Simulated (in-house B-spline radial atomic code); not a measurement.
# Db³¹⁺: excited configurations in jj coupling

Wanted: excitation energies of Db³¹⁺ as differences of total energies (ΔSCF).

Method: Dirac-Hartree-Fock, average of configuration, Fermi nucleus, basis-set limit. Code: in-house B-spline radial atomic code version 1.

### Step 1. The system

```
element       : dubnium (Z = 105)
charge        : +31
electrons     : 74
configuration : 1s2 2s2 2p6 3s2 3p6 3d10 4s2 4p6 4d10 4f14 5s2 5p6 5d-4 5d+2
Hamiltonian   : Dirac-Coulomb
nucleus       : Fermi, rms radius 5.960 fm
```

In configurations, a minus sign after the shell means j = l − 1/2 and a plus sign j = l + 1/2; the count of electrons follows.

Settings of the run:

```ini
Z = 105
electrons = 74.0
configuration = 1s2 2s2 2p6 3s2 3p6 3d10 4s2 4p6 4d10 4f14 5s2 5p6 5d-4 5d+2
hamiltonian = dirac
method = hf
spin_polarised = False
nucleus = fermi
rms_radius = 5.959947587995139
mass_number = 268
atomic_mass = 268.125669
speed_of_light = 137.035999084
```

From the earlier run of the reference: total energy -39292.996569 hartree. Levels, eight at most:

```
orbital  occupation  energy (eV)  <r> (bohr)
  4d5/2           6     -2112.04      0.2936
  4f5/2           6     -1664.02      0.2731
  4f7/2           8     -1637.47      0.2780
  5s1/2           2     -1423.18      0.4988
  5p1/2           2     -1326.30      0.5068
  5p3/2           4     -1160.30      0.5679
  5d3/2           4     -1012.77      0.5882
  5d5/2           2      -985.33      0.6051
```

### Step 2. 1s2 2s2 2p6 3s2 3p6 3d10 4s2 4p6 4d10 4f14 5s2 5p-1 5p+4 5d+6 6g-1

The settings differ from step 1 so:

```diff
@@ -2,3 +2,3 @@
 electrons = 74.0
-configuration = 1s2 2s2 2p6 3s2 3p6 3d10 4s2 4p6 4d10 4f14 5s2 5p6 5d-4 5d+2
+configuration = 1s2 2s2 2p6 3s2 3p6 3d10 4s2 4p6 4d10 4f14 5s2 5p-1 5p+4 5d+6 6g-1
 hamiltonian = dirac
```

Results of the run (chosen fields of its result record, rounded):

```text
{
  "status": "converged",
  "iterations": 9,
  "energy [hartree]": {"total": -39256.7099478, "kinetic": 52574.3594178, "nuclear": -102902.650986, "coulomb": 11627.836921, "exact_exchange": -556.255300911},
  "breit [hartree]": {"gaunt": 68.53576, "retardation": -7.0626, "frequency_dependence": -1.909526},
  "qed [hartree]": {"self_energy": 62.08763, "uehling": -19.46232, "wichmann_kroll": 1.178392},
  "recoil [hartree]": 0.04220321,
  "total_with_corrections [hartree]": -39153.3004077,
  "orbitals [hartree, bohr; first row names the columns]": [
    ["name", "occ", "eps", "<r>"],
    ["1s1/2", 2.0, -5990.1692, 0.01106],
    ["2s1/2", 2.0, -1216.4207, 0.045455],
    ["2p1/2", 2.0, -1179.3942, 0.035978],
    ["2p3/2", 4.0, -900.98732, 0.048112],
    ["3s1/2", 2.0, -348.80348, 0.1193],
    ["3p1/2", 2.0, -331.65998, 0.11112],
    ["3p3/2", 4.0, -264.71571, 0.1326],
    ["3d3/2", 4.0, -238.50767, 0.11361],
    ["3d5/2", 6.0, -226.34662, 0.11962],
    ["4s1/2", 2.0, -121.71507, 0.25561],
    ["4p1/2", 2.0, -113.5047, 0.25231],
    ["4p3/2", 4.0, -94.605861, 0.29007],
    ["4d3/2", 4.0, -81.866926, 0.28249],
    ["4d5/2", 6.0, -78.716418, 0.29259],
    ["4f5/2", 6.0, -62.123443, 0.27237],
    ["4f7/2", 8.0, -61.229917, 0.27749],
    ["5s1/2", 2.0, -52.908763, 0.49699],
    ["5p1/2", 1.0, -49.070633, 0.50287],
    ["5p3/2", 4.0, -43.535021, 0.56492],
    ["5d5/2", 6.0, -36.883608, 0.60072],
    ["6g7/2", 1.0, -15.771767, 1.1873]
  ],
  "sum_r [bohr^k]": {"-1": 980.4898, "1": 20.00474, "2": 9.477372},
  "energy_minus_base [hartree]": 36.2866215,
  "energy_minus_base_with_corrections [hartree]": 36.1271591
}
```

Run time: 1.1 s. Hardware: 1 thread, shared host.

energy_minus_base is the energy less that of the reference run.

### Step 3. 1s2 2s2 2p6 3s2 3p6 3d10 4s2 4p6 4d10 4f14 5s2 5p6 5d-1 5d+4 9f+1

The settings differ from step 2 so:

```diff
@@ -2,3 +2,3 @@
 electrons = 74.0
-configuration = 1s2 2s2 2p6 3s2 3p6 3d10 4s2 4p6 4d10 4f14 5s2 5p-1 5p+4 5d+6 6g-1
+configuration = 1s2 2s2 2p6 3s2 3p6 3d10 4s2 4p6 4d10 4f14 5s2 5p6 5d-1 5d+4 9f+1
 hamiltonian = dirac
```

Result record:

```text
{
  "status": "converged",
  "iterations": 9,
  "energy [hartree]": {"total": -39261.3593262, "kinetic": 52602.6270724, "nuclear": -102913.749119, "coulomb": 11605.2596327, "exact_exchange": -555.496912451},
  "breit [hartree]": {"gaunt": 68.63644, "retardation": -7.06882, "frequency_dependence": -1.904473},
  "qed [hartree]": {"self_energy": 62.10259, "uehling": -19.46941, "wichmann_kroll": 1.178912},
  "recoil [hartree]": 0.04214495,
  "total_with_corrections [hartree]": -39157.8419446,
  "orbitals [hartree, bohr; first row names the columns]": [
    ["name", "occ", "eps", "<r>"],
    ["1s1/2", 2.0, -5990.1775, 0.01106],
    ["2s1/2", 2.0, -1216.6198, 0.045457],
    ["2p1/2", 2.0, -1179.6224, 0.035979],
    ["2p3/2", 4.0, -901.17227, 0.048115],
    ["3s1/2", 2.0, -349.0774, 0.11931],
    ["3p1/2", 2.0, -331.97032, 0.11111],
    ["3p3/2", 4.0, -264.98624, 0.13261],
    ["3d3/2", 4.0, -238.81372, 0.11361],
    ["3d5/2", 6.0, -226.597, 0.11965],
    ["4s1/2", 2.0, -122.0336, 0.25566],
    ["4p1/2", 2.0, -113.89898, 0.252],
    ["4p3/2", 4.0, -94.916826, 0.29021],
    ["4d3/2", 4.0, -82.239455, 0.28264],
    ["4d5/2", 6.0, -78.992693, 0.29319],
    ["4f5/2", 6.0, -62.452534, 0.27257],
    ["4f7/2", 8.0, -61.532544, 0.27758],
    ["5s1/2", 2.0, -53.401553, 0.49691],
    ["5p1/2", 2.0, -49.504451, 0.50378],
    ["5p3/2", 4.0, -43.809009, 0.56497],
    ["5d3/2", 1.0, -38.214664, 0.58384],
    ["5d5/2", 4.0, -37.255709, 0.60061],
    ["9f7/2", 1.0, -7.4834358, 3.0296]
  ],
  "sum_r [bohr^k]": {"-1": 980.5956, "1": 21.74018, "2": 18.03048},
  "energy_minus_base [hartree]": 31.637243,
  "energy_minus_base_with_corrections [hartree]": 31.5856222
}
```

It took 1.2 s on 1 thread, shared host.

### Step 4. Configuration 1s2 2s2 2p6 3s2 3p6 3d10 4s2 4p6 4d-3 4d+6 4f14 5s2 5p6 5d-3 5d+3 6g+1

The settings differ from step 3 so:

```diff
@@ -2,3 +2,3 @@
 electrons = 74.0
-configuration = 1s2 2s2 2p6 3s2 3p6 3d10 4s2 4p6 4d10 4f14 5s2 5p6 5d-1 5d+4 9f+1
+configuration = 1s2 2s2 2p6 3s2 3p6 3d10 4s2 4p6 4d-3 4d+6 4f14 5s2 5p6 5d-3 5d+3 6g+1
 hamiltonian = dirac
```

Result record:

```text
{
  "status": "converged",
  "iterations": 20,
  "energy [hartree]": {"total": -39227.1627074, "kinetic": 52568.2579208, "nuclear": -102819.451136, "coulomb": 11574.5923884, "exact_exchange": -550.561880154},
  "breit [hartree]": {"gaunt": 68.54874, "retardation": -7.058234, "frequency_dependence": -1.905168},
  "qed [hartree]": {"self_energy": 62.11041, "uehling": -19.47198, "wichmann_kroll": 1.179066},
  "recoil [hartree]": 0.04217714,
  "total_with_corrections [hartree]": -39123.7177002,
  "orbitals [hartree, bohr; first row names the columns]": [
    ["name", "occ", "eps", "<r>"],
    ["1s1/2", 2.0, -5991.107, 0.01106],
    ["2s1/2", 2.0, -1217.5171, 0.045455],
    ["2p1/2", 2.0, -1180.5259, 0.035977],
    ["2p3/2", 4.0, -902.0636, 0.04811],
    ["3s1/2", 2.0, -349.75734, 0.11927],
    ["3p1/2", 2.0, -332.66352, 0.11108],
    ["3p3/2", 4.0, -265.63558, 0.13254],
    ["3d3/2", 4.0, -239.47784, 0.11369],
    ["3d5/2", 6.0, -227.27931, 0.11959],
    ["4s1/2", 2.0, -122.30774, 0.25518],
    ["4p1/2", 2.0, -114.0278, 0.25136],
    ["4p3/2", 4.0, -95.127383, 0.28945],
    ["4d3/2", 3.0, -77.788295, 0.26432],
    ["4d5/2", 6.0, -79.223005, 0.29212],
    ["4f5/2", 6.0, -62.645191, 0.2711],
    ["4f7/2", 8.0, -61.844197, 0.27603],
    ["5s1/2", 2.0, -53.280989, 0.49513],
    ["5p1/2", 2.0, -49.568374, 0.5025],
    ["5p3/2", 4.0, -43.541941, 0.56268],
    ["5d3/2", 3.0, -42.8061, 0.59804],
    ["5d5/2", 3.0, -37.002645, 0.59785],
    ["6g9/2", 1.0, -15.805597, 1.1855]
  ],
  "sum_r [bohr^k]": {"-1": 979.6976, "1": 20.11117, "2": 9.539582},
  "energy_minus_base [hartree]": 65.8338618,
  "energy_minus_base_with_corrections [hartree]": 65.7098667
}
```

It took 2.1 s on 1 thread, shared host.

### Step 5. Configuration 1s2 2s2 2p6 3s2 3p6 3d10 4s2 4p6 4d10 4f14 5s2 5p-1 5p+4 5d-2 5d+4 6f+1

Settings of the run:

```ini
Z = 105
electrons = 74.0
configuration = 1s2 2s2 2p6 3s2 3p6 3d10 4s2 4p6 4d10 4f14 5s2 5p-1 5p+4 5d-2 5d+4 6f+1
hamiltonian = dirac
method = hf
spin_polarised = False
nucleus = fermi
rms_radius = 5.959947587995139
mass_number = 268
atomic_mass = 268.125669
speed_of_light = 137.035999084
```

Result record:

```text
{
  "status": "converged",
  "iterations": 9,
  "energy [hartree]": {"total": -39261.2500133, "kinetic": 52582.7946698, "nuclear": -102925.018434, "coulomb": 11634.831665, "exact_exchange": -553.857913874},
  "breit [hartree]": {"gaunt": 68.56085, "retardation": -7.062942, "frequency_dependence": -1.907885},
  "qed [hartree]": {"self_energy": 62.08284, "uehling": -19.46202, "wichmann_kroll": 1.178374},
  "recoil [hartree]": 0.04222838,
  "total_with_corrections [hartree]": -39157.818567,
  "orbitals [hartree, bohr; first row names the columns]": [
    ["name", "occ", "eps", "<r>"],
    ["1s1/2", 2.0, -5989.953, 0.01106],
    ["2s1/2", 2.0, -1216.2212, 0.045456],
    ["2p1/2", 2.0, -1179.2262, 0.035979],
    ["2p3/2", 4.0, -900.76408, 0.048113],
    ["3s1/2", 2.0, -348.64178, 0.1193],
    ["3p1/2", 2.0, -331.50526, 0.11113],
    ["3p3/2", 4.0, -264.55583, 0.13261],
    ["3d3/2", 4.0, -238.38661, 0.1136],
    ["3d5/2", 6.0, -226.16289, 0.11965],
    ["4s1/2", 2.0, -121.60503, 0.25566],
    ["4p1/2", 2.0, -113.43421, 0.25227],
    ["4p3/2", 4.0, -94.493061, 0.29015],
    ["4d3/2", 4.0, -81.830626, 0.28244],
    ["4d5/2", 6.0, -78.570776, 0.29316],
    ["4f5/2", 6.0, -62.029749, 0.27252],
    ["4f7/2", 8.0, -61.114297, 0.27755],
    ["5s1/2", 2.0, -52.841639, 0.49706],
    ["5p1/2", 1.0, -49.235915, 0.50368],
    ["5p3/2", 4.0, -43.344342, 0.56506],
    ["5d3/2", 2.0, -37.649429, 0.58493],
    ["5d5/2", 4.0, -36.802835, 0.60059],
    ["6f7/2", 1.0, -18.680347, 1.1148]
  ],
  "sum_r [bohr^k]": {"-1": 980.7028, "1": 19.90684, "2": 9.232143},
  "energy_minus_base [hartree]": 31.7465559,
  "energy_minus_base_with_corrections [hartree]": 31.6089998
}
```

It took 1.2 s on 1 thread, shared host.

### Step 6. Energies above the reference

| net move | configuration | energy above the reference (eV) | with Breit, QED, recoil (eV) | largest <r> (bohr) |
| --- | --- | --- | --- | --- |
| 3×5d3/2 → 2×5d5/2, 9f7/2 | 1s2 2s2 2p6 3s2 3p6 3d10 4s2 4p6 4d10 4f14 5s2 5p6 5d-1 5d+4 9f+1 | 860.89 | 859.49 | 3.03 |
| 2×5d3/2, 5p1/2 → 2×5d5/2, 6f7/2 | 1s2 2s2 2p6 3s2 3p6 3d10 4s2 4p6 4d10 4f14 5s2 5p-1 5p+4 5d-2 5d+4 6f+1 | 863.87 | 860.12 | 1.11 |
| 4×5d3/2, 5p1/2 → 4×5d5/2, 6g7/2 | 1s2 2s2 2p6 3s2 3p6 3d10 4s2 4p6 4d10 4f14 5s2 5p-1 5p+4 5d+6 6g-1 | 987.41 | 983.07 | 1.19 |
| 4d3/2, 5d3/2 → 5d5/2, 6g9/2 | 1s2 2s2 2p6 3s2 3p6 3d10 4s2 4p6 4d-3 4d+6 4f14 5s2 5p6 5d-3 5d+3 6g+1 | 1791.43 | 1788.06 | 1.19 |

What this shows: The lowest of them is 3×5d3/2 → 2×5d5/2, 9f7/2 at 860.89 eV and the highest 4d3/2, 5d3/2 → 5d5/2, 6g9/2 at 1791.43 eV. 1 of them lies more than 2 % above the ionisation threshold that Koopmans' theorem gives (985.33 eV), where such states can decay by emitting an electron. Two partly filled shells share a symmetry and can mix in the average, which may lower the energy, for: 4d3/2, 5d3/2 → 5d5/2, 6g9/2. These are averages over configurations, without correlation, not spectroscopic levels.
